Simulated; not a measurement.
## Nudged elastic band run: Si9Cl2O16

The input (input.yaml):

```yaml
crystal:
  lattice:
    - [5.846359, 0.0, 0.0]
    - [0.0, 5.308, 0.0]
    - [0.0, 0.0, 15.709827]
  atoms:
    - { symbol: Si, position: [0.0, 0.0, 0.0636544] }
    - { symbol: Si, position: [0.5, 0.25, 0.0636544] }
    - { symbol: O, position: [0.00505885, -0.00069972, 0.1784645] }
    - { symbol: O, position: [0.1944, 0.25, 0.0636544] }
    - { symbol: O, position: [0.49709681, -0.00024664, 0.1316859] }
    - { symbol: O, position: [0.8056, 0.25, 0.0636544] }
    - { symbol: Si, position: [0.50552455, 0.00166147, 0.26611682] }
    - { symbol: Si, position: [-0.00025807, 0.2568332, 0.25600363] }
    - { symbol: O, position: [0.54787226, 0.01187304, 0.37389954] }
    - { symbol: O, position: [0.6932225, 0.25449821, 0.24710985] }
    - { symbol: O, position: [-0.01966657, -0.00557862, 0.33112934] }
    - { symbol: O, position: [0.30773905, 0.24705175, 0.2582355] }
    - { symbol: Si, position: [0.0, 0.5, 0.0636544] }
    - { symbol: Si, position: [0.5, 0.75, 0.0636544] }
    - { symbol: O, position: [0.00809821, 0.5003339, 0.17312507] }
    - { symbol: O, position: [0.1944, 0.75, 0.0636544] }
    - { symbol: O, position: [0.49732894, 0.50013344, 0.12507734] }
    - { symbol: O, position: [0.8056, 0.75, 0.0636544] }
    - { symbol: Si, position: [0.50369694, 0.50048551, 0.28539513] }
    - { symbol: Si, position: [-0.00083582, 0.74136628, 0.25625785] }
    - { symbol: O, position: [0.5252367, 0.49014009, 0.38638088] }
    - { symbol: O, position: [0.6917356, 0.74595562, 0.24878825] }
    - { symbol: O, position: [-0.00340121, 0.49909155, 0.32233311] }
    - { symbol: O, position: [0.30851075, 0.75406848, 0.25987662] }
    - { symbol: Si, position: [0.79796538, 1.01341155, 0.41990928] }
    - { symbol: Cl, position: [0.97877571, 1.26721153, 0.48751326] }
    - { symbol: Cl, position: [0.76432113, 0.75856099, 0.51442325] }
basis:
  ecutwfc: 420.0
kpoints:
  mp_grid: { grid: [2, 2, 1] }
hamiltonian:
  xc: pbesol
  pseudopotentials: { kind: paw, paw: { folder: soft_1 } }
scf:
  occupations: { method: fermi_dirac, width: 0.05 }
  lower_state_search: "off"
neb:
  images: 5
  f_tol: 0.03
  initial_path: idpp
  max_iterations: 41
  optimiser: lbfgs
  spring: { min: 2.0, max: 10.0 }
  constraints: [{ sites: [0, 1, 3, 5, 12, 13, 15, 17] }]
  final_atoms:
    - { symbol: Si, position: [0.0, 0.0, 0.06365442] }
    - { symbol: Si, position: [0.49999999, 0.25, 0.06365442] }
    - { symbol: O, position: [0.00504973, -0.0007946, 0.1784915] }
    - { symbol: O, position: [0.1944, 0.25, 0.06365442] }
    - { symbol: O, position: [0.4970938, -0.00024012, 0.13175374] }
    - { symbol: O, position: [0.80559998, 0.25, 0.06365442] }
    - { symbol: Si, position: [0.5055165, 0.00157943, 0.2661195] }
    - { symbol: Si, position: [-0.00028673, 0.25686281, 0.25596297] }
    - { symbol: O, position: [0.54791332, 0.01167754, 0.37392178] }
    - { symbol: O, position: [0.69325681, 0.25445909, 0.24718851] }
    - { symbol: O, position: [-0.01961498, -0.00580981, 0.33114235] }
    - { symbol: O, position: [0.30771116, 0.24700657, 0.2583702] }
    - { symbol: Si, position: [0.0, 0.5, 0.06365442] }
    - { symbol: Si, position: [0.49999999, 0.75, 0.06365442] }
    - { symbol: O, position: [0.00810621, 0.50027849, 0.17312876] }
    - { symbol: O, position: [0.1944, 0.75, 0.06365442] }
    - { symbol: O, position: [0.49731846, 0.50015038, 0.12512462] }
    - { symbol: O, position: [0.80559998, 0.75, 0.06365442] }
    - { symbol: Si, position: [0.50361504, 0.50030162, 0.28547164] }
    - { symbol: Si, position: [-0.00090994, 0.74142636, 0.25628351] }
    - { symbol: O, position: [0.52507266, 0.49036996, 0.38643492] }
    - { symbol: O, position: [0.69172635, 0.7457468, 0.24885923] }
    - { symbol: O, position: [-0.00343678, 0.49911152, 0.322323] }
    - { symbol: O, position: [0.30843381, 0.75393087, 0.2599801] }
    - { symbol: Si, position: [0.79785828, 1.01340979, 0.41992478] }
    - { symbol: Cl, position: [0.97881783, 0.26734401, 0.48743385] }
    - { symbol: Cl, position: [0.76563428, 0.7584922, 0.51446426] }
  order_check: true
```

Command:

```bash
$ dft run input.yaml --threads 2 --pin off --max-ram 5120MiB --backend cpu --events-out ev --progress --plain --runs-dir out
```

Output, in part (warnings, iteration lines):

```
NEB end point (image 0): max|allowed force component| = 9.075e-3 eV/Å (the criterion of neb.relax_end_points is 1.000e-2)
NEB end point (image 6): max|allowed force component| = 2.770e-2 eV/Å (the criterion of neb.relax_end_points is 1.000e-2)
NEB iter   1: max|band force component| = 3.748e0 eV/Å  barrier→ = 4.2502 eV  barrier← = 4.2501 eV  Δτ_max = 0.0549 Å  (160 SCF iters)
NEB iter   2: max|band force component| = 3.268e0 eV/Å  barrier→ = 4.0502 eV  barrier← = 4.0500 eV  Δτ_max = 0.2000 Å  (67 SCF iters)
NEB iter   3: max|band force component| = 1.970e0 eV/Å  barrier→ = 3.8789 eV  barrier← = 3.8787 eV  Δτ_max = 0.2000 Å  (77 SCF iters)
NEB iter   4: max|band force component| = 1.275e0 eV/Å  barrier→ = 3.8143 eV  barrier← = 3.8142 eV  Δτ_max = 0.2000 Å  (78 SCF iters)
NEB iter   5: max|band force component| = 1.424e0 eV/Å  barrier→ = 3.6202 eV  barrier← = 3.6200 eV  Δτ_max = 0.0280 Å  (79 SCF iters)
NEB iter   6: max|band force component| = 1.177e0 eV/Å  barrier→ = 3.5590 eV  barrier← = 3.5588 eV  Δτ_max = 0.0602 Å  (67 SCF iters)
NEB iter   7: max|band force component| = 1.119e0 eV/Å  barrier→ = 3.4359 eV  barrier← = 3.4358 eV  Δτ_max = 0.1484 Å  (66 SCF iters)
NEB iter   8: max|band force component| = 1.719e0 eV/Å  barrier→ = 3.2231 eV  barrier← = 3.2230 eV  Δτ_max = 0.0334 Å  (74 SCF iters)
[... lines left out ...]
Error: NEB band did not converge after 41 iterations: max|band force component| = 8.80e-1 eV/Å (threshold 3.0e-2); raise `neb.max_iterations` in a new run, which can start from the last band evaluated (`neb.initial_path`, with `crystal.atoms` and `neb.final_atoms` set to its first and last images), …
```

It did not converge within its limit. The band didn't meet its force threshold, so its energies are provisional: the largest band force was still 0.88 eV/Å, and over the last iterations the top moved between 2.16 and 2.21 eV. Neighbouring images lie up to 2.9 Å apart, so the band is torn or far too coarse. Inner images lie below an end point, which means an intermediate or an end that isn't the lowest structure nearby. Limits of this set-up: coarse k mesh, thin slab, slab without dipole correction, no dispersion correction for a molecule that may bind weakly, PAW files made for another functional.

Final band:

```json
{"image": "0", "path coordinate (Å)": "0.00", "energy (eV)": "0.00"}
{"image": "1", "path coordinate (Å)": "1.74", "energy (eV)": "0.90"}
{"image": "2", "path coordinate (Å)": "3.46", "energy (eV)": "-0.18"}
{"image": "3", "path coordinate (Å)": "4.37", "energy (eV)": "2.16"}
{"image": "4", "path coordinate (Å)": "5.21", "energy (eV)": "0.97"}
{"image": "5", "path coordinate (Å)": "6.76", "energy (eV)": "0.22"}
{"image": "6", "path coordinate (Å)": "9.66", "energy (eV)": "0.00"}
```

Time of the run: 31 min on 2 threads of Intel(R) Xeon(R) Platinum 8259CL CPU @ 2.50GHz (Skylake/Cascade Lake), on a shared host, peak memory 1.5 GiB.
